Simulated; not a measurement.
I need a rigid scan of one bond length of CH₂BFS, SMILES FC1BS1. Use the program's Python interface. Level of theory (for the species named): PBE0, def2-SVP basis, multiplicity 1.

Contents of `ch2bfs.xyz`:
```text
6

F     0.42860   -0.70450   -1.54730
C    -0.13850    0.13170   -0.55360
B     0.33610   -0.28350    0.85500
S    -1.41740   -0.58230    0.22560
H    -0.21080    1.21710   -0.76310
H     1.04400    0.15750    1.73730
```

The script, `ch2bfs_scan.py`:
```python
"""Stretching a bond of CH2BFS, the rest held rigid."""

import dft as az
import numpy as np

system = az.Crystal.molecule_from_extxyz("ch2bfs.xyz")

symbols = [site.symbol for site in system.cartesian_sites]
start = np.array([site.position_ang for site in system.cartesian_sites])
axis = (start[0] - start[1]) / np.linalg.norm(start[0] - start[1])
moving = [0]
lengths, energies = [1.247, 1.304, 1.36, 1.417, 1.474, 1.531, 1.587, 1.672], []
for length in lengths:
    xyz = start.copy()
    xyz[moving] += (length - np.linalg.norm(start[0] - start[1])) * axis
    point = az.Crystal.molecule()
    for symbol, xyz in zip(symbols, xyz):
        point = point.atom(symbol, xyz.tolist())
    model = (
        point.calculation()
        .basis(gaussian="def2-SVP")
        .functional("pbe0")
    )
    r = model.run(threads=1).report
    energies.append(r["free_energy_ev"])
    print(f"r = {length:6.3f} A  E = {energies[-1]:.5f} eV  <S^2> = {abs(r['mean_field']['state']['spin_squared']):.3f}")

# quartic fit about the minimum
fit = np.polynomial.Polynomial.fit(lengths, np.array(energies) - min(energies), 4).convert()
roots = [r.real for r in fit.deriv().roots() if abs(r.imag) < 1e-9 and fit.deriv(2)(r.real) > 0]
r_e = min(roots, key=lambda r: abs(r - lengths[int(np.argmin(energies))]))
print(f"minimum of the fit at {r_e:.4f} A, force constant {fit.deriv(2)(r_e):.2f} eV/A^2")
```

```console
$ python ch2bfs_scan.py
r =  1.247 A  E = -15280.58404 eV  <S^2> = 0.000
r =  1.304 A  E = -15280.89425 eV  <S^2> = 0.000
r =  1.360 A  E = -15281.02128 eV  <S^2> = 0.000
r =  1.417 A  E = -15281.02242 eV  <S^2> = 0.000
r =  1.474 A  E = -15280.93330 eV  <S^2> = 0.000
r =  1.531 A  E = -15280.78255 eV  <S^2> = 0.000
r =  1.587 A  E = -15280.59453 eV  <S^2> = 0.000
r =  1.672 A  E = -15280.26433 eV  <S^2> = 0.000
minimum of the fit at 1.3882 A, force constant 33.74 eV/A^2
```

Total energies depend on the basis set; only differences at equal settings carry meaning. The rest of the molecule is held rigid at a force-field or estimated start geometry, and the basis set is modest; single-reference methods fail as a bond breaks. The orbitals are restricted, so S² is zero by construction. It ran for 6.9 s on 1 thread of Intel(R) Xeon(R) 6975P-C (Granite Rapids), on a shared host, peak memory 0.2 GiB.

(Lines on the test bed's own set-up are left out of the output.)
